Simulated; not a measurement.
# Ru2W: one candidate structure, part 2 of 2

Where does Ru2W go from the start given, TiSi2 type (Fddd, No. 70)?

DFT PBE, scalar-relativistic, plane waves, PAW. Earlier steps stand in the parts before.

**4. The relaxation**

File input.yaml:

```yaml
crystal:
  lattice:
    - [0.0, 4.012072479, 4.5199504907]
    - [2.4610195934, 0.0, 4.5199504907]
    - [2.4610195934, 4.012072479, 0.0]
  atoms:
    - { symbol: Ru, position: [0.0767182318, 0.4232817682, 0.0767182318] }
    - { symbol: Ru, position: [0.4232817682, 0.0767182318, 0.4232817682] }
    - { symbol: Ru, position: [0.1732817682, 0.8267182318, 0.1732817682] }
    - { symbol: Ru, position: [0.8267182318, 0.1732817682, 0.8267182318] }
    - { symbol: W, position: [0.75, 0.75, 0.75] }
    - { symbol: W, position: [0.5, 0.5, 0.5] }
basis:
  ecutwfc: 420
kpoints:
  mp_grid: { grid: [10, 10, 10] }
hamiltonian:
  xc: pbe
scf:
  occupations: { method: gaussian, width: 0.1 }
output:
  forces: true
  stress: true
  eigenvalues: true
relax:
  adjacent_minimum: "off"
  f_tol: 0.01
  max_steps: 80
  cell: { stress_tol: 0.05 }
```

The program printed:

```text
Warning: RAYON_NUM_THREADS=1 ignored (pool sized by the plan → 1); use --threads N
Engine: dft, aarch64-unknown-linux-gnu
Pseudopotentials: kind: paw
Pseudopotential: Ru, paw, valence charge 16, recommended cutoff 420 eV (normal), Ru.paw
Pseudopotential: W, paw, valence charge 14, recommended cutoff 420 eV (normal), W.paw
Functional definition: PBE
  parameter kappa = 0.804
  parameter beta = 0.06672455060314922
  exchange = pbe_x(kappa = kappa, mu = beta*pi^2/3)
  correlation = pbe_c(beta = beta)
Crystal: 6 atoms, lattice volume = 89.258 Å³
Basis set: ecut = 420 eV, 1735 PW (Γ), exchange–correlation on 90×72×64 points (8 copies of the dense FFT grid, shifted against one another)
Bands: 56, of which v1, the nominal top of the filled ones, is band 46 counted from 1 (45 counted from 0)
Symmetry: 8 space group operations
Space group: Fddd (ITA 70), of the structure as read, at distance tolerance 4.5e-5 Å
k-points: 171 of 1000
Non-local potential: Ru, projectors of the file, l = 0: 3, l = 1: 2, l = 2: 2, l = 3: 1
Non-local potential: W, projectors of the file, l = 0: 3, l = 1: 2, l = 2: 2, l = 3: 1
PAW form: soft (Blöchl's): semilocal exchange-correlation on the pseudo side does not see the compensation charge
PAW one-centre angular grid: Ru, 590 points (default); XC on 64 Gauss nodes
PAW one-centre angular grid: W, 590 points (default); XC on 64 Gauss nodes
Initial density: superposition of atomic densities (neutral atoms: chi_scale 0, normalization atom), corrected by the library's trained network
Initial wavefunctions: pseudopotential atomic-orbital guess
Functional: x = pbe(κ = 0.804, μ = 0.2195149727645171), c = pbe(β = 0.06672455060314922)
SCF iter   1: F=—  HF=-44283.192198 eV  |F-HF|=—  |Δ(HF+E_count)|=         —  Δρ=7.08e-3  dr2=1.57e-2  ethr=1.77e-3  ⟨swp⟩=4.9  Hψ=34939  notcnv=0
preconditioner: auto → Kerker (q_TF=auto, 2.742 Å⁻¹)  [metal: Δε(μ)=0.001 eV  Ē_g=4.784 eV  σ=0.100 eV  W_gap=0.01  n_scr=26 (ndim 8)  ℏωp=26.1 eV  f_vac=0.000  D(μ)=7.44/eV (n_scr^D=82)]
SCF iter   2: F=—  HF=-44283.191703 eV  |F-HF|=—  |Δ(HF+E_count)|=   4.95e-4  Δρ=3.65e-3  dr2=4.32e-3  ethr=1.70e-5  ⟨swp⟩=1.2  Hψ=11244  notcnv=0
SCF iter   3: F=—  HF=-44283.192203 eV  |F-HF|=—  |Δ(HF+E_count)|=   5.00e-4  Δρ=5.06e-4  dr2=1.05e-4  ethr=4.70e-6  ⟨swp⟩=2.5  Hψ=15087  notcnv=0
SCF iter   4: F=—  HF=-44283.192215 eV  |F-HF|=—  |Δ(HF+E_count)|=   1.21e-5  Δρ=7.53e-5  dr2=2.76e-6  ethr=1.14e-7  ⟨swp⟩=2.3  Hψ=14930  notcnv=0
SCF iter   5: F=—  HF=-44283.192219 eV  |F-HF|=—  |Δ(HF+E_count)|=   3.84e-6  Δρ=1.82e-5  dr2=2.64e-7  ethr=3.00e-9  ⟨swp⟩=2.3  Hψ=15034  notcnv=0
SCF iter   6: F=-44283.192219 eV  HF=-44283.192219 eV  |F-HF|=2.86e-9  |Δ(HF+E_count)|=   9.50e-9  Δρ=4.21e-6  dr2=1.08e-8  ethr=1.09e-10  ⟨swp⟩=7.3  Hψ=33654  notcnv=0
SCF 1 converged in 6 iterations: F = -44283.192219 eV  dr2 = 1.08e-8
relax step   1: F+E_penalty+E_count = -44283.19221912 eV  Δ(F+E_penalty+E_count) = +0.000e0 eV  max|allowed force component| = 7.559e-2 eV/Å  Δτ_max = 0.0000 Å  P = -0.008 GPa  Ω = 89.258 Å³  (6 SCF iters, dr2 threshold 1.00e-7 eV, accepted)
Crystal: 6 atoms, lattice volume = 89.352 Å³
Basis set: ecut = 420 eV, 1743 PW (Γ), exchange–correlation on 90×72×64 points (8 copies of the dense FFT grid, shifted against one another)
Initial density: handed on by an earlier stage of this run
Initial wavefunctions: those handed on with the density
iter 1 solved again at ethr=6.17e-7 eV; its pass at ethr=3.10e-3 eV (dr2=5.68e-4 eV) is discarded
SCF iter   1: F=—  HF=-44283.193820 eV  |F-HF|=—  |Δ(HF+E_count)|=         —  Δρ=1.20e-3  dr2=6.68e-4  ethr=6.17e-7  ⟨swp⟩=2.8  Hψ=37130  notcnv=0
preconditioner: auto → Kerker (q_TF=auto, 2.742 Å⁻¹)  [metal: Δε(μ)=0.001 eV  Ē_g=4.783 eV  σ=0.100 eV  W_gap=0.00  n_scr=26 (ndim 8)  ℏωp=26.1 eV  f_vac=0.000  D(μ)=7.31/eV (n_scr^D=82)]
SCF iter   2: F=—  HF=-44283.193723 eV  |F-HF|=—  |Δ(HF+E_count)|=   9.70e-5  Δρ=6.80e-4  dr2=2.48e-4  ethr=6.17e-7  ⟨swp⟩=1.0  Hψ=9576  notcnv=0
SCF iter   3: F=—  HF=-44283.193671 eV  |F-HF|=—  |Δ(HF+E_count)|=   5.27e-5  Δρ=7.81e-5  dr2=5.71e-6  ethr=2.69e-7  ⟨swp⟩=2.4  Hψ=15905  notcnv=0
iter 4 did not close the SCF: its close was put off for the readings that it lacked (scf_convergence_deferred on its scf_iter line)
SCF iter   4: F=-44283.193670 eV  HF=-44283.193670 eV  |F-HF|=5.99e-8  |Δ(HF+E_count)|=   9.75e-7  Δρ=1.52e-5  dr2=1.42e-7  ethr=6.20e-9  ⟨swp⟩=2.0  Hψ=12903  notcnv=0
iter 5 did not close the SCF: its close was put off for the readings that it lacked (scf_convergence_deferred on its scf_iter line)
SCF iter   5: F=-44283.193670 eV  HF=-44283.193670 eV  |F-HF|=2.12e-9  |Δ(HF+E_count)|=   2.07e-8  Δρ=2.84e-6  dr2=5.75e-9  ethr=1.55e-10  ⟨swp⟩=2.0  Hψ=16115  notcnv=0
SCF iter   6: F=-44283.193670 eV  HF=-44283.193670 eV  |F-HF|=1.38e-10  |Δ(HF+E_count)|=   1.08e-9  Δρ=6.59e-7  dr2=3.44e-10  ethr=6.25e-12  ⟨swp⟩=1.2  Hψ=24995  notcnv=0
SCF 2 converged in 6 iterations: F = -44283.193670 eV  dr2 = 3.44e-10
relax step   2: F+E_penalty+E_count = -44283.19366964 eV  Δ(F+E_penalty+E_count) = -1.451e-3 eV  max|allowed force component| = 1.959e-2 eV/Å  Δτ_max = 0.0067 Å  P = -0.131 GPa  Ω = 89.352 Å³  energy of the carried Pulay correction = -4.214e-5 eV  (6 SCF iters, dr2 threshold 3.59e-7 eV, accepted)
Crystal: 6 atoms, lattice volume = 89.252 Å³
iter 1 solved again at ethr=2.86e-7 eV; its pass at ethr=3.10e-3 eV (dr2=2.63e-4 eV) is discarded
SCF iter   1: F=—  HF=-44283.193803 eV  |F-HF|=—  |Δ(HF+E_count)|=         —  Δρ=4.94e-4  dr2=2.59e-4  ethr=2.86e-7  ⟨swp⟩=2.0  Hψ=35457  notcnv=0
preconditioner: auto → Kerker (q_TF=auto, 2.742 Å⁻¹)  [metal: Δε(μ)=0.002 eV  Ē_g=4.791 eV  σ=0.100 eV  W_gap=0.01  n_scr=26 (ndim 8)  ℏωp=26.1 eV  f_vac=0.000  D(μ)=7.23/eV (n_scr^D=82)]
SCF iter   2: F=—  HF=-44283.193783 eV  |F-HF|=—  |Δ(HF+E_count)|=   2.02e-5  Δρ=2.72e-4  dr2=7.92e-5  ethr=2.81e-7  ⟨swp⟩=1.0  Hψ=9576  notcnv=0
SCF iter   3: F=—  HF=-44283.193770 eV  |F-HF|=—  |Δ(HF+E_count)|=   1.35e-5  Δρ=3.42e-5  dr2=1.39e-6  ethr=8.61e-8  ⟨swp⟩=1.3  Hψ=9754  notcnv=0
iter 4 did not close the SCF: its close was put off for the readings that it lacked (scf_convergence_deferred on its scf_iter line)
SCF iter   4: F=-44283.193769 eV  HF=-44283.193769 eV  |F-HF|=3.25e-8  |Δ(HF+E_count)|=   4.25e-7  Δρ=9.04e-6  dr2=6.46e-8  ethr=1.51e-9  ⟨swp⟩=2.2  Hψ=15585  notcnv=0
iter 5 did not close the SCF: its close was put off for the readings that it lacked (scf_convergence_deferred on its scf_iter line)
SCF iter   5: F=-44283.193769 eV  HF=-44283.193769 eV  |F-HF|=9.90e-10  |Δ(HF+E_count)|=   1.32e-8  Δρ=1.90e-6  dr2=2.67e-9  ethr=7.02e-11  ⟨swp⟩=2.0  Hψ=14388  notcnv=0
SCF iter   6: F=-44283.193769 eV  HF=-44283.193769 eV  |F-HF|=4.37e-11  |Δ(HF+E_count)|=  4.15e-10  Δρ=4.76e-7  dr2=1.35e-10  ethr=2.91e-12  ⟨swp⟩=1.8  Hψ=24425  notcnv=0
SCF 3 converged in 6 iterations: F = -44283.193769 eV  dr2 = 1.35e-10
relax step   3: F+E_penalty+E_count = -44283.19376919 eV  Δ(F+E_penalty+E_count) = -9.955e-5 eV  max|allowed force component| = 1.102e-2 eV/Å  Δτ_max = 0.0024 Å  P = +0.244 GPa  Ω = 89.252 Å³  energy of the carried Pulay correction = +2.626e-6 eV  (6 SCF iters, dr2 threshold 1.62e-7 eV, accepted)
Crystal: 6 atoms, lattice volume = 89.314 Å³
iter 1 solved again at ethr=5.80e-8 eV; its pass at ethr=3.10e-3 eV (dr2=5.34e-5 eV) is discarded
SCF iter   1: F=—  HF=-44283.193820 eV  |F-HF|=—  |Δ(HF+E_count)|=         —  Δρ=1.90e-4  dr2=5.08e-5  ethr=5.80e-8  ⟨swp⟩=2.0  Hψ=35459  notcnv=0
preconditioner: auto → Kerker (q_TF=auto, 2.742 Å⁻¹)  [metal: Δε(μ)=0.002 eV  Ē_g=4.787 eV  σ=0.100 eV  W_gap=0.01  n_scr=26 (ndim 8)  ℏωp=26.1 eV  f_vac=0.000  D(μ)=7.27/eV (n_scr^D=82)]
SCF iter   2: F=—  HF=-44283.193819 eV  |F-HF|=—  |Δ(HF+E_count)|=   1.21e-6  Δρ=1.01e-4  dr2=1.40e-5  ethr=5.52e-8  ⟨swp⟩=1.0  Hψ=9576  notcnv=0
SCF iter   3: F=—  HF=-44283.193817 eV  |F-HF|=—  |Δ(HF+E_count)|=   1.80e-6  Δρ=1.34e-5  dr2=2.54e-7  ethr=1.53e-8  ⟨swp⟩=1.1  Hψ=9641  notcnv=0
iter 4 did not close the SCF: its close was put off for the readings that it lacked (scf_convergence_deferred on its scf_iter line)
SCF iter   4: F=-44283.193817 eV  HF=-44283.193817 eV  |F-HF|=6.25e-9  |Δ(HF+E_count)|=   6.59e-8  Δρ=3.24e-6  dr2=1.10e-8  ethr=2.77e-10  ⟨swp⟩=2.0  Hψ=14356  notcnv=0
iter 5 did not close the SCF: its close was put off for the readings that it lacked (scf_convergence_deferred on its scf_iter line)
SCF iter   5: F=-44283.193817 eV  HF=-44283.193817 eV  |F-HF|=2.11e-10  |Δ(HF+E_count)|=   2.31e-9  Δρ=7.46e-7  dr2=4.47e-10  ethr=1.19e-11  ⟨swp⟩=2.0  Hψ=14148  notcnv=0
SCF iter   6: F=-44283.193817 eV  HF=-44283.193817 eV  |F-HF|=0.00e0  |Δ(HF+E_count)|=  7.28e-11  Δρ=1.59e-7  dr2=1.75e-11  ethr=1.00e-12  ⟨swp⟩=1.1  Hψ=21842  notcnv=0
SCF 4 converged in 6 iterations: F = -44283.193817 eV  dr2 = 1.75e-11
relax step   4: F+E_penalty+E_count = -44283.19381715 eV  Δ(F+E_penalty+E_count) = -4.795e-5 eV  max|allowed force component| = 1.133e-4 eV/Å  Δτ_max = 0.0008 Å  P = +0.027 GPa  Ω = 89.314 Å³  energy of the carried Pulay correction = -2.502e-5 eV  (6 SCF iters, dr2 threshold 2.30e-7 eV, accepted)
Initial wavefunctions: pseudopotential atomic-orbital guess (no wavefunctions were taken with the density)
iter 1 solved again at ethr=6.71e-9 eV; its pass at ethr=3.10e-3 eV (dr2=6.17e-6 eV) is discarded
SCF iter   1: F=—  HF=-44283.193832 eV  |F-HF|=—  |Δ(HF+E_count)|=         —  Δρ=2.41e-5  dr2=1.60e-8  ethr=6.71e-9  ⟨swp⟩=3.4  Hψ=62892  notcnv=0
preconditioner: auto → Kerker (q_TF=auto, 2.742 Å⁻¹)  [metal: Δε(μ)=0.001 eV  Ē_g=4.787 eV  σ=0.100 eV  W_gap=0.01  n_scr=26 (ndim 8)  ℏωp=26.1 eV  f_vac=0.000  D(μ)=7.26/eV (n_scr^D=82)]
SCF iter   2: F=—  HF=-44283.193835 eV  |F-HF|=—  |Δ(HF+E_count)|=   3.48e-6  Δρ=1.22e-5  dr2=3.81e-9  ethr=1.74e-11  ⟨swp⟩=2.3  Hψ=17605  notcnv=0
iter 3 did not close the SCF: its close was put off for the readings that it lacked (scf_convergence_deferred on its scf_iter line)
SCF iter   3: F=-44283.193836 eV  HF=-44283.193836 eV  |F-HF|=3.06e-10  |Δ(HF+E_count)|=   2.18e-7  Δρ=5.14e-7  dr2=2.28e-11  ethr=4.14e-12  ⟨swp⟩=1.1  Hψ=10046  notcnv=0
iter 4 did not close the SCF: its close was put off for the readings that it lacked (scf_convergence_deferred on its scf_iter line)
SCF iter   4: F=-44283.193836 eV  HF=-44283.193836 eV  |F-HF|=7.28e-12  |Δ(HF+E_count)|=  3.27e-10  Δρ=5.09e-8  dr2=8.24e-13  ethr=1.00e-12  ⟨swp⟩=1.0  Hψ=9576  notcnv=0
iter 5 did not close the SCF: its close was put off for the readings that it lacked (scf_convergence_deferred on its scf_iter line)
SCF iter   5: F=-44283.193836 eV  HF=-44283.193836 eV  |F-HF|=1.46e-11  |Δ(HF+E_count)|=  7.28e-12  Δρ=1.09e-8  dr2=6.54e-14  ethr=1.00e-12  ⟨swp⟩=1.0  Hψ=9576  notcnv=0
iter 6 did not close the SCF: its close was put off for the readings that it lacked (scf_convergence_deferred on its scf_iter line)
SCF iter   6: F=-44283.193836 eV  HF=-44283.193836 eV  |F-HF|=1.46e-11  |Δ(HF+E_count)|=  7.28e-12  Δρ=2.09e-9  dr2=4.08e-15  ethr=1.00e-12  ⟨swp⟩=1.0  Hψ=9576  notcnv=0
SCF iter   7: F=-44283.193836 eV  HF=-44283.193836 eV  |F-HF|=7.28e-12  |Δ(HF+E_count)|=  1.46e-11  Δρ=6.76e-10  dr2=4.03e-16  ethr=1.00e-12  ⟨swp⟩=2.0  Hψ=21139  notcnv=0
SCF 5 converged in 7 iterations: F = -44283.193836 eV  dr2 = 4.03e-16
relax step   5: F+E_penalty+E_count = -44283.19383557 eV  Δ(F+E_penalty+E_count) = -1.843e-5 eV  max|allowed force component| = 1.249e-4 eV/Å  Δτ_max = 0.0000 Å  P = +0.027 GPa  Ω = 89.314 Å³  stress off target by 4.55e-2 GPa  SCF on the basis re-selected at this cell (its energy is not comparable with the rows above)  (7 SCF iters)
basis re-selected at this cell: Δ(F+E_penalty+E_count) = -1.843e-5 eV, ΔP = +0.000 GPa vs the last step (what re-selecting the basis moved, of the pressure what is left beyond the Pulay correction that the steps carried, after the strain that the cell walked since its last selection, with what the two solves' SCF thresholds leave and, on support functions, any second-order correction that the steps lacked; it is no measure of the basis error at this ecutwfc). This SCF's stress stands 4.55e-2 GPa from its target on what of the cell is left free (relax.cell.stress_tol is 5.00e-2 GPa) and its largest allowed force component is 1.25e-4 eV/Å (relax.f_tol is 1.00e-2 eV/Å): within both
SCF converged after 7 iterations
Free energy (F): -44283.193836 eV
Harris-Foulkes:  -44283.193836 eV  (|F-HF|=7.28e-12)
Internal energy: -44283.157518 eV  (E = F + TS)
E sigma→0 (E₀):  -44283.175677 eV
Entropy (-TS):   -0.036317 eV (-6.053 meV/atom)
Fermi energy:    22.151629 eV
--- Per-component energies (eV) ---
  E_band       = -460.728195
  E_kinetic    = 2955.115439
  E_local      = -6614.451669  (includes V_loc(G=0)·N_el)
  E_nonlocal   = 1375.603536
  E_hartree    = 2196.585613
  E_xc         = -1294.555218
  E_vxc        = -1432.458978  (∫ρ·V_xc dr)
  E_paw        = -30968.597233  (= ΣΔE_a)
  E_vpaw       = -1137.706938  (= ΣTr[D̂ρ^β])
  E_aug_tail   = -0.000813  (compensation charges beyond the density's cutoff)
  E_ewald      = -11932.857175
  E_smearing   = -0.036317  (= −TS)
  E_closure    = 0.000000  (closes the sum)
  Σ components = -44283.193836   (vs F -44283.193836, Δ=0.00e0)
--- Forces (eV/Å), atoms counted from 1 ---
  atom   1  Ru     0.00000000    -0.00012493    -0.00000000
  atom   2  Ru    -0.00000000     0.00012493     0.00000000
  atom   3  Ru    -0.00000000     0.00012493     0.00000000
  atom   4  Ru     0.00000000    -0.00012493    -0.00000000
  atom   5  W      0.00000000    -0.00000000     0.00000000
  atom   6  W      0.00000000     0.00000000    -0.00000000
  max |Σ_I F_I| component: 6.94e-18 eV/Å
--- Stress (GPa, compression-positive) ---
        0.016875       0.000000       0.000000
        0.000000       0.020060       0.000000
        0.000000       0.000000       0.045518
  P = ⅓ Tr σ = 0.0275 GPa (0.275 kbar)
--- Band table (eV; the first three rows and the last of 171) ---
  k-point 0: bands = ["-52.1039", "-52.0847", "-50.5560", "-50.4993", "-50.4938", "-50.4463", "-20.8496", "-20.7274", "-20.6890", "-20.6868", "-20.6740", "-20.6194", "-20.4924", "-20.4739", "-20.4166", "-20.3509", "-20.3050", "-20.1881", "-16.3627", "-16.3482", "-16.2714", "-16.2449", "-16.2422", "-16.2038", "13.7699", "16.3443", "17.5447", "17.6951", "17.7794", "17.8289", "18.1998", "18.3589", "18.9718", "19.0300", "19.0692", "19.2342", "19.2420", "19.8678", "19.9608", "20.2654", "20.5868", "20.8321", "20.8569", "20.8760", "21.5503", "21.7806", "22.1519", "22.3516", "22.8198", "23.1775", "23.3174", "23.9703", "24.5170", "24.8754", "25.1712", "25.2966"]
  k-point 1: bands = ["-52.1033", "-52.0849", "-50.5543", "-50.4995", "-50.4939", "-50.4482", "-20.8406", "-20.7276", "-20.7095", "-20.6833", "-20.6486", "-20.6278", "-20.4890", "-20.4657", "-20.4139", "-20.3569", "-20.3050", "-20.1981", "-16.3615", "-16.3509", "-16.2740", "-16.2493", "-16.2414", "-16.2064", "13.9163", "16.4559", "17.2666", "17.4687", "17.7630", "17.9690", "18.3047", "18.5448", "18.8170", "18.8967", "19.0732", "19.2068", "19.2352", "19.7211", "20.1778", "20.4130", "20.6092", "20.7895", "20.8312", "20.9291", "21.5788", "21.6103", "22.1248", "22.3178", "22.4372", "23.3118", "23.5650", "24.0359", "24.5662", "24.8802", "25.3694", "25.5577"]
  k-point 2: bands = ["-52.1015", "-52.0855", "-50.5495", "-50.5000", "-50.4944", "-50.4535", "-20.8163", "-20.7327", "-20.7217", "-20.6741", "-20.6461", "-20.6124", "-20.4804", "-20.4541", "-20.4069", "-20.3715", "-20.3096", "-20.2224", "-16.3630", "-16.3530", "-16.2839", "-16.2603", "-16.2401", "-16.2106", "14.3379", "16.7555", "16.9160", "17.4058", "17.5129", "17.8550", "18.0282", "18.5665", "18.7392", "18.7971", "19.1463", "19.2712", "19.5525", "19.6600", "20.2535", "20.3902", "20.5972", "20.7263", "20.8880", "21.0988", "21.1720", "21.6764", "21.9484", "22.1063", "22.8181", "23.3138", "23.9344", "24.1609", "24.5314", "24.9159", "25.4879", "26.3066"]
  k-point 170: bands = ["-52.0925", "-52.0925", "-50.5301", "-50.5301", "-50.4701", "-50.4701", "-20.7271", "-20.7271", "-20.6523", "-20.6523", "-20.5619", "-20.5619", "-20.5089", "-20.5089", "-20.3957", "-20.3957", "-20.3410", "-20.3410", "-16.3646", "-16.3646", "-16.3206", "-16.3206", "-16.2355", "-16.2355", "15.7638", "15.7638", "17.7309", "17.7309", "17.7686", "17.7686", "18.4121", "18.4121", "18.5664", "18.5664", "19.2214", "19.2214", "19.5956", "19.5956", "20.1412", "20.1412", "20.2248", "20.2248", "21.3129", "21.3129", "21.5707", "21.5707", "22.2674", "22.2674", "22.8154", "22.8154", "23.6182", "23.6182", "24.4539", "24.4539", "24.4917", "24.4917"]
--- Relaxed structure (4 steps of the walk, 4 accepted, 1 SCFs on fresh bases) ---
  F+E_penalty+E_count = -44283.19383557 eV   max|allowed force component| = 1.249e-4 eV/Å   (the final SCF, on the basis selected at the relaxed cell)
  cell:  # Å, volume = 89.3138 Å³
    - [0.0, 4.007734826142123, 4.517450768318952]
    - [2.4665842253143384, 0.0, 4.517450768318952]
    - [2.4665842253143384, 4.007734826142123, 0.0]
  atoms:
    - { symbol: Ru, position: [0.07567702202004895, 0.42432297797995105, 0.07567702202004889] }
    - { symbol: Ru, position: [0.4243229779799511, 0.07567702202004892, 0.424322977979951] }
    - { symbol: Ru, position: [0.1743229779799511, 0.8256770220200489, 0.174322977979951] }
    - { symbol: Ru, position: [0.8256770220200489, 0.17432297797995105, 0.8256770220200489] }
    - { symbol: W, position: [0.75, 0.75, 0.7499999999999998] }
    - { symbol: W, position: [0.5, 0.49999999999999994, 0.5] }
```

It took 3.6 min on 1 thread of an Arm CPU, shared host; peak memory 0.81 GiB.

Step by step:

```csv
step,energy from step 1 (eV/cell),largest force component (eV/Å),pressure (GPa),volume (Å³)
1,0.0000,0.0756,-0.01,89.26
2,-0.0015,0.0196,-0.13,89.35
3,-0.0016,0.0110,0.24,89.25
4,-0.0016,0.0001,0.03,89.31
5,-0.0016,0.0001,0.03,89.31
```

Step 1 is the start. Step 5 repeats the geometry before it on a plane-wave basis chosen anew for that cell, so its energy need not be comparable with the rows above.

Lengths and angles in the start's conventional setting:

|  | before | after | change |
| --- | --- | --- | --- |
| a (Å) | 4.922 | 4.933 | +0.2 % |
| b (Å) | 8.024 | 8.015 | -0.1 % |
| c (Å) | 9.040 | 9.035 | -0.1 % |
| volume (Å³/atom) | 14.88 | 14.89 | +0.1 % |
| shortest distance (Å) | 2.622 | 2.610 | -0.4 % |
| space group (0.01 Å) | Fddd | Fddd | same |

The run keeps the 8 symmetry operations of the start, so it could not have lowered the symmetry.

**5. Results**

The summary covers parts 1 to 2. Changes of volume or cell count from the first structure of part 1.

Formation energies count from the elements, computed with the same settings in runs not shown here.

```
                          quantity                                                                      value
               cell (conventional)  a = 4.933 Å, b = 8.015 Å, c = 9.035 Å, α = 90.00°, β = 90.00°, γ = 90.00°
                       space group                                                              Fddd (No. 70)
                            volume                                                              14.89 Å³/atom
                   gap on the mesh                                                               none (metal)
formation energy from the elements                                                             +0.206 eV/atom
```

What this shows: The space group stayed Fddd, and from the first guess the volume went from 12.77 to 14.89 Å³/atom. The formation energy of +0.21 eV/atom is positive, so the elements lie lower than this structure; another structure of the compound can lie lower. Spin-orbit coupling is left out for W.
